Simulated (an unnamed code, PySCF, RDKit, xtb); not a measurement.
# C2H9OSbSi: ranking a sample of isomers, part 3 of 3

Which of a sample of isomers of C2H9OSbSi is the most stable in the gas at 298.15 K, and what are its properties? The sample is small against all isomers, and the most stable one of this formula need not be in it.

xtb, the unnamed code and PySCF; isolated molecules. The steps go on from the part before.

### 15 The cation at the same geometry (PBE0/def2-SVPD)

input.yaml reads:

```yaml
crystal:
  periodic: [false, false, false]
  atoms:
    - {symbol: C, position_ang: [0.389966, 2.472744, 0.933291]}
    - {symbol: C, position_ang: [0.770441, -3.013205, 0.590997]}
    - {symbol: O, position_ang: [0.110868, -0.178690, -0.125320]}
    - {symbol: Sb, position_ang: [0.288301, -1.871026, -1.174966]}
    - {symbol: Si, position_ang: [0.043121, 1.417568, -0.568076]}
    - {symbol: H, position_ang: [0.340310, 3.542542, 0.674803]}
    - {symbol: H, position_ang: [-0.348398, 2.275173, 1.725419]}
    - {symbol: H, position_ang: [1.391649, 2.260527, 1.337259]}
    - {symbol: H, position_ang: [-1.309075, 1.757232, -1.123827]}
    - {symbol: H, position_ang: [1.049301, 1.710823, -1.644866]}
    - {symbol: H, position_ang: [-1.385490, -2.288837, -1.073048]}
    - {symbol: H, position_ang: [0.496205, -4.068712, 0.448594]}
    - {symbol: H, position_ang: [0.200084, -2.587689, 1.427819]}
    - {symbol: H, position_ang: [1.846240, -2.940295, 0.800147]}
basis:
  gaussian:
    orbitals: def2-SVPD
total_charge: 1
magnetization:
  spin_polarized: true
  initial_magnetization: 1
hamiltonian:
  xc: {name: PBE0}
```

On the command line:

```console
$ dft run input.yaml --threads 2 --pin off --max-ram 6090MiB --events-out events.jsonl --progress --plain --runs-dir runs
```

Output, shortened:

```text
Warning: RAYON_NUM_THREADS=2 ignored (pool sized by the plan → 2); use --threads N
Functional definition: PBE0
  name "PBE0"
[...]
1760 factors; their error is unknown
[...]
mean field -18661.84541948 eV, -685.8101697126 hartree, gradient 1.2e-5 eV, S^2 0.757558; 3 other end points of the search recorded, 0 dependent functions left out
reference -18661.84546038 eV, -685.8101712158 hartree; 33, 32 occupied and 158, 159 virtual orbitals, 1760 factors
Total energy: -18661.84546038 eV, -685.8101712158 hartree
```

Run time: 14 s. Hardware: 2 threads of Intel Xeon Platinum 8488C (Sapphire Rapids), shared host; peak memory 0.8 GiB.

Difference from the parent: 8.93 eV.

### 16 The anion at the same geometry (PBE0/def2-SVPD)

input.yaml reads:

```yaml
basis:
  gaussian: {orbitals: def2-SVPD}
crystal:
  periodic: [false, false, false]
  atoms:
    - symbol: C
      position_ang: [0.389966, 2.472744, 0.933291]
    - symbol: C
      position_ang: [0.770441, -3.013205, 0.590997]
    - symbol: O
      position_ang: [0.110868, -0.178690, -0.125320]
    - symbol: Sb
      position_ang: [0.288301, -1.871026, -1.174966]
    - symbol: Si
      position_ang: [0.043121, 1.417568, -0.568076]
    - symbol: H
      position_ang: [0.340310, 3.542542, 0.674803]
    - symbol: H
      position_ang: [-0.348398, 2.275173, 1.725419]
    - symbol: H
      position_ang: [1.391649, 2.260527, 1.337259]
    - symbol: H
      position_ang: [-1.309075, 1.757232, -1.123827]
    - symbol: H
      position_ang: [1.049301, 1.710823, -1.644866]
    - symbol: H
      position_ang: [-1.385490, -2.288837, -1.073048]
    - symbol: H
      position_ang: [0.496205, -4.068712, 0.448594]
    - symbol: H
      position_ang: [0.200084, -2.587689, 1.427819]
    - symbol: H
      position_ang: [1.846240, -2.940295, 0.800147]
total_charge: -1
magnetization: {spin_polarized: true, initial_magnetization: 1}
hamiltonian: {xc: {name: PBE0}}
scf: {lower_state_search: "off"}
```

On the command line:

```console
$ dft run input.yaml --threads 2 --pin off --max-ram 6090MiB --events-out events.jsonl --progress --plain --runs-dir runs
```

Output, shortened:

```text
Warning: RAYON_NUM_THREADS=2 ignored (pool sized by the plan → 2); use --threads N
Functional definition: PBE0
  name "PBE0"
[...]
1760 factors; their error is unknown
[...]
mean field -18670.28729468 eV, -686.1204029041 hartree, gradient 8.6e-6 eV, S^2 0.752919; 0 other end points of the search recorded, 0 dependent functions left out
reference -18670.28735074 eV, -686.1204049645 hartree; 34, 33 occupied and 157, 158 virtual orbitals, 1760 factors
Total energy: -18670.28735074 eV, -686.1204049645 hartree
Checks for a lower state left out: stability, starts, cluster_reference, orbital_swaps, neighbouring_geometries, increment
```

It took 6.6 s on 2 threads of Intel Xeon Platinum 8488C (Sapphire Rapids), shared host; peak memory 0.68 GiB.

Parent less the species with the added electron: -0.49 eV. In this basis the extra electron isn't bound at this geometry, so the number hangs on the basis; a diffuse state bound by the dipole can't be described by it.

### 17 The triplet at the same geometry (PBE0/def2-SVPD)

Changes to input.yaml since step 16:

```diff
@@ -1,3 +1 @@
-basis:
-  gaussian: {orbitals: def2-SVPD}
 crystal:
@@ -33,5 +31,5 @@
       position_ang: [1.846240, -2.940295, 0.800147]
-total_charge: -1
-magnetization: {spin_polarized: true, initial_magnetization: 1}
-hamiltonian: {xc: {name: PBE0}}
-scf: {lower_state_search: "off"}
+basis:
+  gaussian: {orbitals: def2-SVPD}
+magnetization: {spin_polarized: true, initial_magnetization: 2}
+hamiltonian: {xc: pbe0}
```

On the command line:

```console
$ dft run input.yaml --threads 2 --pin off --max-ram 6090MiB --events-out events.jsonl --progress --plain --runs-dir runs
```

Output, shortened:

```text
Warning: RAYON_NUM_THREADS=2 ignored (pool sized by the plan → 2); use --threads N
Functional definition: PBE0
  name "PBE0"
[...]
1760 factors; their error is unknown
[...]
mean field -18666.87755683 eV, -685.9950973493 hartree, gradient 1.4e-5 eV, S^2 2.004547; 2 other end points of the search recorded, 0 dependent functions left out
reference -18666.87760332 eV, -685.9950990580 hartree; 34, 32 occupied and 157, 159 virtual orbitals, 1760 factors
Total energy: -18666.87760332 eV, -685.9950990580 hartree
```

Wall time 11 s (2 threads of Intel Xeon Platinum 8488C (Sapphire Rapids), shared host); peak memory 0.78 GiB.

It lies 3.90 eV above the singlet.

### 18 What came out

What follows sums up all 3 parts.

| quantity | value |
| --- | --- |
| lowest structure found | C[SiH2][O][SbH][CH3], singlet |
| next finalist | [CH3][Sb]([CH3])[SiH2]O, singlet, 6.3 kcal/mol higher in G |
| share at equilibrium, among the finalists | 100.0 % |
| funnel | 74 starts, 71 minima at GFN2-xTB from these starts (73 with those found later), 13 screening runs, 5 relaxed, 4 ranked |
| dipole moment (PBE0/def2-SVPD) | 1.45 D |
| HOMO energy (PBE0/def2-SVPD) | -7.04 eV |
| LUMO energy (PBE0/def2-SVPD) | -1.03 eV |
| HOMO–LUMO gap (PBE0/def2-SVPD) | 6.01 eV |
| lowest excitation (TD-CAM-B3LYP/def2-SVPD) | 4.90 eV (f = 0.075) |
| strongest of the states computed, same level | 6.50 eV (f = 0.126) |
| lowest triplet excitation, same level, Tamm-Dancoff | 3.97 eV |
| vertical ionisation energy | 8.93 eV |
| vertical electron affinity | -0.49 eV (unbound: the value depends on the basis) |
| vertical triplet less singlet | +3.90 eV |

**Reading.** The search ends on `C[SiH2][O][SbH][CH3]`. The margin of 6.3 kcal/mol over the next finalist is beyond the usual error of the last level; it says nothing of structures that weren't ranked. With 4 minima in the window unscreened, the next finalist need not be the second lowest, and margin and share hold for the finalists alone. r2SCAN-D4/def2-SVP, PBE0-D4/def2-SVP, HF/def2-SVP and MP2/def2-SVP already put its bonding pattern lowest among the structures in one piece; GFN2-xTB favours the singlet [CH3][Sb]([CH3])[O][SiH3] (c163b, not a finalist); HF/STO-3G favours the singlet [CH3][Sb]([CH3])[SiH2]O. Spin-orbit coupling, which matters for elements this heavy, is left out. 4 minima inside the window were never screened. The search is not exhaustive (a finite list of starts, one conformer a finalist), so a lower isomer can't be ruled out.
